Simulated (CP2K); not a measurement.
# doublet C2H7NSi+: levels of theory compared

We compute a comparison of 3 runs (AM1, PM3, GFN2-xTB) of doublet C2H7NSi+. 

The calculation is run with CP2K 2026.2.

3 further runs of the same task are left out: 2 that didn't finish, 1 set aside as unsound or not needed.

### 1 The system as given

C2H7NSi+: 11 atoms, total charge +1, spin state doublet. As SMILES of the parent species, `NC1C[SiH2]1`. The coordinates come from a PBE0-D4/def2-TZVP relaxation. This is one conformer, not always the lowest. That shape belongs to the parent species and isn't relaxed for this state.

Bond lengths: N1–C2 1.437 Å, C2–C3 1.539 Å, C2–Si4 1.862 Å, C3–Si4 1.848 Å, N1–H5 1.011 Å, N1–H6 1.014 Å, C2–H7 1.094 Å, C3–H8 1.085 Å, C3–H9 1.086 Å, Si4–H10 1.479 Å, Si4–H11 1.476 Å. Some angles: N1–C2–C3 114.5°, N1–C2–Si4 118.4°, C3–C2–Si4 65.0°, C2–C3–Si4 65.9°, C2–Si4–C3 49.0°, N1–C2–H7 118.0°, C3–C2–H7 113.0°, Si4–C2–H7 116.4°, C2–N1–H5 111.6°, C2–N1–H6 111.3°.

### 2 The energy at AM1 (run 1)

Input file molecule.xyz:

```xyz
11

N     -1.337200     0.826100    -0.314200
C      0.048100     0.587400    -0.015100
C      0.296100    -0.519700     1.025200
Si     0.845000    -0.955900    -0.685100
H     -1.450400     1.288300    -1.206000
H     -1.774000     1.401500     0.397500
H      0.701400     1.454200     0.118600
H      1.025100    -0.311700     1.801300
H     -0.607900    -0.997000     1.390600
H      2.288700    -0.939900    -1.005500
H      0.030300    -1.890100    -1.486800
```

Input file molecule.inp:

```
&GLOBAL
    PROJECT_NAME molecule
    RUN_TYPE ENERGY
    PRINT_LEVEL MEDIUM
&END GLOBAL
&FORCE_EVAL
    METHOD QS
    &DFT
        CHARGE 1
        MULTIPLICITY 2
        UNRESTRICTED_KOHN_SHAM T
        # Quickstep
        &QS
            METHOD AM1
            EPS_DEFAULT 1.0E-10
            &SE
                &COULOMB
                    CUTOFF [angstrom] 50
                    RC_RANGE [angstrom] 0
                &END COULOMB
                &EXCHANGE
                    CUTOFF [angstrom] 50
                    RC_RANGE [angstrom] 0
                &END EXCHANGE
            &END SE
        &END QS
        # no periodic images
        &POISSON
            PERIODIC NONE
            POISSON_SOLVER ANALYTIC
        &END POISSON
        # SCF settings
        &SCF
            SCF_GUESS ATOMIC
            EPS_SCF 1.0E-07
            MAX_SCF 50
            &OT
                MINIMIZER DIIS
                PRECONDITIONER FULL_ALL
            &END OT
            &OUTER_SCF
                EPS_SCF 1.0E-07
                MAX_SCF 5
            &END OUTER_SCF
        &END SCF
        # extra output
        &PRINT
            &MOMENTS
                PERIODIC F
                REFERENCE COM
                MAX_MOMENT 1
            &END MOMENTS
            &MO_CUBES
                NLUMO 1
                NHOMO -1
                WRITE_CUBE F
            &END MO_CUBES
            &HIRSHFELD OFF
            &END HIRSHFELD
        &END PRINT
    &END DFT
    # structure
    &SUBSYS
        # vacuum box
        &CELL
            ABC 14.1 13.3 13.3
            PERIODIC NONE
        &END CELL
        &TOPOLOGY
            COORD_FILE_NAME molecule.xyz
            COORD_FILE_FORMAT XYZ
            &CENTER_COORDINATES
            &END CENTER_COORDINATES
        &END TOPOLOGY
    &END SUBSYS
&END FORCE_EVAL
```

The run is started by

```
OMP_NUM_THREADS=1 cp2k.psmp -i molecule.inp > molecule.out 2>&1
```

The program printed:

```text
CP2K| version string:                                       CP2K version 2026.2
[...]
 GLOBAL| Method name                                                        CP2K
[...]
 GLOBAL| Run type                                                         ENERGY
[...]
                             - Atoms:                                         11
[...]
                             - Spherical basis functions:                     23
[...]
 Number of electrons:                                                         12
[...]
     1 OT DIIS     0.15E+00    0.0     0.17690000       -18.6198811822 -1.86E+01
[...]
    16 OT DIIS     0.15E+00    0.0     0.00000010       -23.2801640744 -2.16E-12
  *** SCF run converged in    16 steps ***
  Core-core repulsion energy [eV]:                           1512.61063884420673
  Core Hamiltonian energy [eV]:                              -961.89012626647400
  Two-electron integral energy [eV]:                        -2368.41198689930525
  Electronic energy [eV]:                                   -2146.09611971612685
  Total energy [eV]:                                         -633.48548087191989
  Atomic reference energy [eV]:                               643.05291731010720
  Heat of formation [kcal/mol]:                               220.63034309197226
[...]
 SE_DIPOLE| Moment [Debye]          2.26187654      -3.37848604       0.96802894
 SE_DIPOLE| Derivative [a.u.]       0.00000000       0.00000000       0.00000000
 *** WARNING in qs_scf_post_se.F:140 :: Printing of MO cube files not ***
 *** implemented for Semi-Empirical method.                           ***
 ENERGY| Total FORCE_EVAL ( QS ) energy [hartree]            -23.280164074393014
[...]
```

Wall time 0.99 s (1 thread of Arm Neoverse V2, shared host).

### 3 The energy at PM3 (run 2)

Input file molecule.pdb:

```
HETATM    1 N    MOL A   1      -1.337   0.826  -0.314  1.00  0.00           N
HETATM    2 C    MOL A   1       0.048   0.587  -0.015  1.00  0.00           C
HETATM    3 C    MOL A   1       0.296  -0.520   1.025  1.00  0.00           C
HETATM    4 Si   MOL A   1       0.845  -0.956  -0.685  1.00  0.00          SI
HETATM    5 H    MOL A   1      -1.450   1.288  -1.206  1.00  0.00           H
HETATM    6 H    MOL A   1      -1.774   1.402   0.398  1.00  0.00           H
HETATM    7 H    MOL A   1       0.701   1.454   0.119  1.00  0.00           H
HETATM    8 H    MOL A   1       1.025  -0.312   1.801  1.00  0.00           H
HETATM    9 H    MOL A   1      -0.608  -0.997   1.391  1.00  0.00           H
HETATM   10 H    MOL A   1       2.289  -0.940  -1.006  1.00  0.00           H
HETATM   11 H    MOL A   1       0.030  -1.890  -1.487  1.00  0.00           H
END
```

Input file job.inp:

```
&GLOBAL
   PROJECT job
   RUN_TYPE ENERGY
   PRINT_LEVEL MEDIUM
&END GLOBAL

&FORCE_EVAL
   METHOD QS
   &DFT
      CHARGE 1
      MULTIPLICITY 2
      UNRESTRICTED_KOHN_SHAM T
      # Quickstep
      &QS
         METHOD PM3
         EPS_DEFAULT 1.0E-10
         &SE
            &COULOMB
               CUTOFF [angstrom] 50
               RC_RANGE [angstrom] 0
            &END COULOMB
            &EXCHANGE
               CUTOFF [angstrom] 50
               RC_RANGE [angstrom] 0
            &END EXCHANGE
         &END SE
      &END QS
      # no periodic images
      &POISSON
         PERIODIC NONE
         POISSON_SOLVER ANALYTIC
      &END POISSON
      # SCF settings
      &SCF
         SCF_GUESS ATOMIC
         EPS_SCF 1.0E-06
         MAX_SCF 80
         ADDED_MOS 8
         &DIAGONALIZATION
            ALGORITHM STANDARD
         &END DIAGONALIZATION
         &MIXING
            METHOD DIRECT_P_MIXING
            ALPHA 0.4
         &END MIXING
      &END SCF
      # extra output
      &PRINT
         &MOMENTS
            PERIODIC F
            REFERENCE COM
            MAX_MOMENT 1
         &END MOMENTS
         &MO ON
            ENERGIES T
            OCCUPATION_NUMBERS T
            NDIGITS 6
            &EACH
               QS_SCF 0
            &END EACH
            ADD_LAST NUMERIC
         &END MO
         &HIRSHFELD OFF
         &END HIRSHFELD
      &END PRINT
   &END DFT
   &SUBSYS
      &CELL
         ABC 20.1 19.3 19.3
         PERIODIC NONE
      &END CELL
      &TOPOLOGY
         COORD_FILE_NAME molecule.pdb
         COORD_FILE_FORMAT PDB
         CONN_FILE_FORMAT OFF
         &CENTER_COORDINATES
         &END CENTER_COORDINATES
      &END TOPOLOGY
   &END SUBSYS
&END FORCE_EVAL
```

The run is started by

```
OMP_NUM_THREADS=1 cp2k.psmp -i job.inp -o job.out
```

The program printed:

```text
CP2K| version string:                                       CP2K version 2026.2
[...]
 GLOBAL| Method name                                                        CP2K
[...]
 GLOBAL| Run type                                                         ENERGY
[...]
                             - Atoms:                                         11
[...]
                             - Spherical basis functions:                     23
[...]
 Number of electrons:                                                         12
[...]
     1 P_Mix/Diag. 0.40E+00    0.0     0.38688587       -14.5981788477 -1.46E+01
[...]
    28 DIIS/Diag.  0.27E-06    0.0     0.00000037       -20.9510567431 -3.70E-12
  *** SCF run converged in    28 steps ***
  Core-core repulsion energy [eV]:                           1433.60008731000471
  Core Hamiltonian energy [eV]:                              -830.83516415863619
  Two-electron integral energy [eV]:                        -2345.74434077767410
  Electronic energy [eV]:                                   -2003.70733454747324
  Total energy [eV]:                                         -570.10724723746853
  Atomic reference energy [eV]:                               579.61192581010710
  Heat of formation [kcal/mol]:                               219.18311221699537
[...]
 SE_DIPOLE| Moment [Debye]          2.82220828      -2.95963602       0.93291181
 SE_DIPOLE| Derivative [a.u.]       0.00000000       0.00000000       0.00000000
 ENERGY| Total FORCE_EVAL ( QS ) energy [hartree]            -20.951056743117721
[...]
```

It took 0.26 s on 1 thread of Arm Neoverse V2, shared host.

### 4 The energy at GFN2-xTB (run 3)

Input file job.inp:

```
&FORCE_EVAL
   METHOD QUICKSTEP
   &DFT
      CHARGE 1
      MULTIPLICITY 2
      UNRESTRICTED_KOHN_SHAM T
      &QS
         METHOD XTB
         EPS_DEFAULT 1.0E-10
         &XTB
            GFN_TYPE TBLITE
            &TBLITE
               METHOD GFN2
            &END
            CHECK_ATOMIC_CHARGES F
         &END
      &END
      &POISSON
         PERIODIC NONE
         POISSON_SOLVER ANALYTIC
      &END
      ! self-consistent field
      &SCF
         SCF_GUESS ATOMIC
         EPS_SCF 1.0E-07
         MAX_SCF 150
         ADDED_MOS 4
         &DIAGONALIZATION
            ALGORITHM STANDARD
         &END
         &MIXING
            METHOD DIRECT_P_MIXING
            ALPHA 0.4
         &END
         &SMEAR ON
            METHOD FERMI_DIRAC
            ELECTRONIC_TEMPERATURE [K] 300
            FIXED_MAGNETIC_MOMENT 1.0
         &END
      &END
      ! extra output
      &PRINT
         &MOMENTS
            PERIODIC F
            REFERENCE COM
            MAX_MOMENT 1
         &END
         &MO ON
            ENERGIES T
            OCCUPATION_NUMBERS T
            NDIGITS 6
            &EACH
               QS_SCF 0
            &END
            ADD_LAST NUMERIC
         &END
         &HIRSHFELD OFF
         &END
      &END
   &END
   &SUBSYS
      ! vacuum box
      &CELL
         ABC [angstrom] 16.1 15.3 15.3
         PERIODIC NONE
      &END
      &COORD
         N     -1.337200     0.826100    -0.314200
         C      0.048100     0.587400    -0.015100
         C      0.296100    -0.519700     1.025200
         Si     0.845000    -0.955900    -0.685100
         H     -1.450400     1.288300    -1.206000
         H     -1.774000     1.401500     0.397500
         H      0.701400     1.454200     0.118600
         H      1.025100    -0.311700     1.801300
         H     -0.607900    -0.997000     1.390600
         H      2.288700    -0.939900    -1.005500
         H      0.030300    -1.890100    -1.486800
      &END
      &TOPOLOGY
         &CENTER_COORDINATES
         &END
      &END
   &END
&END

&GLOBAL
   PROJECT job
   RUN_TYPE ENERGY
   PRINT_LEVEL MEDIUM
&END
```

The run is started by

```
OMP_NUM_THREADS=1 cp2k.psmp -i job.inp -o job.out
```

The program printed:

```text
CP2K| version string:                                       CP2K version 2026.2
[...]
 GLOBAL| Method name                                                        CP2K
[...]
 GLOBAL| Run type                                                         ENERGY
[...]
                             - Atoms:                                         11
[...]
                             - Spherical basis functions:                     28
[...]
 Number of electrons:                                                         12
[...]
  *** SCF run converged in    28 steps ***
[...]
  Fermi energy:                                                -0.51409011708222
[...]
 TB_DIPOLE| Moment [Debye]          0.66455932      -0.02767406      -0.54073862
 TB_DIPOLE| Derivative [a.u.]       0.00000000       0.00000000       0.00000000
[...]
 ENERGY| Total FORCE_EVAL ( QS ) energy [hartree]            -11.973606458183566
[...]
```

Wall time 0.3 s (1 thread of Arm Neoverse V2, shared host).

### 5 All runs side by side

```tsv
run	level	SCF convergence threshold	iteration cap	energy (Eh)	heat of formation (kcal/mol)	wall time
1	AM1	1e-07	50	-23.280164	220.6	0.99 s
2	PM3	1e-06	80	-20.951057	219.2	0.26 s
3	GFN2-xTB	1e-07	150	-11.973606	–	0.3 s
```

### 6 What came out

```
                                 quantity          value
                      run 3: total energy   -11.97361 Eh
run 3: HOMO energy (highest over α and β)      -15.50 eV
 run 3: LUMO energy (lowest over α and β)      -15.24 eV
                 run 3: dispersion energy  -11.91 kJ/mol
```

**Reading.** Force-field and semi-empirical energies have zeros of their own, so their totals don't compare. All runs together took 1.6 s, the longest 0.99 s.
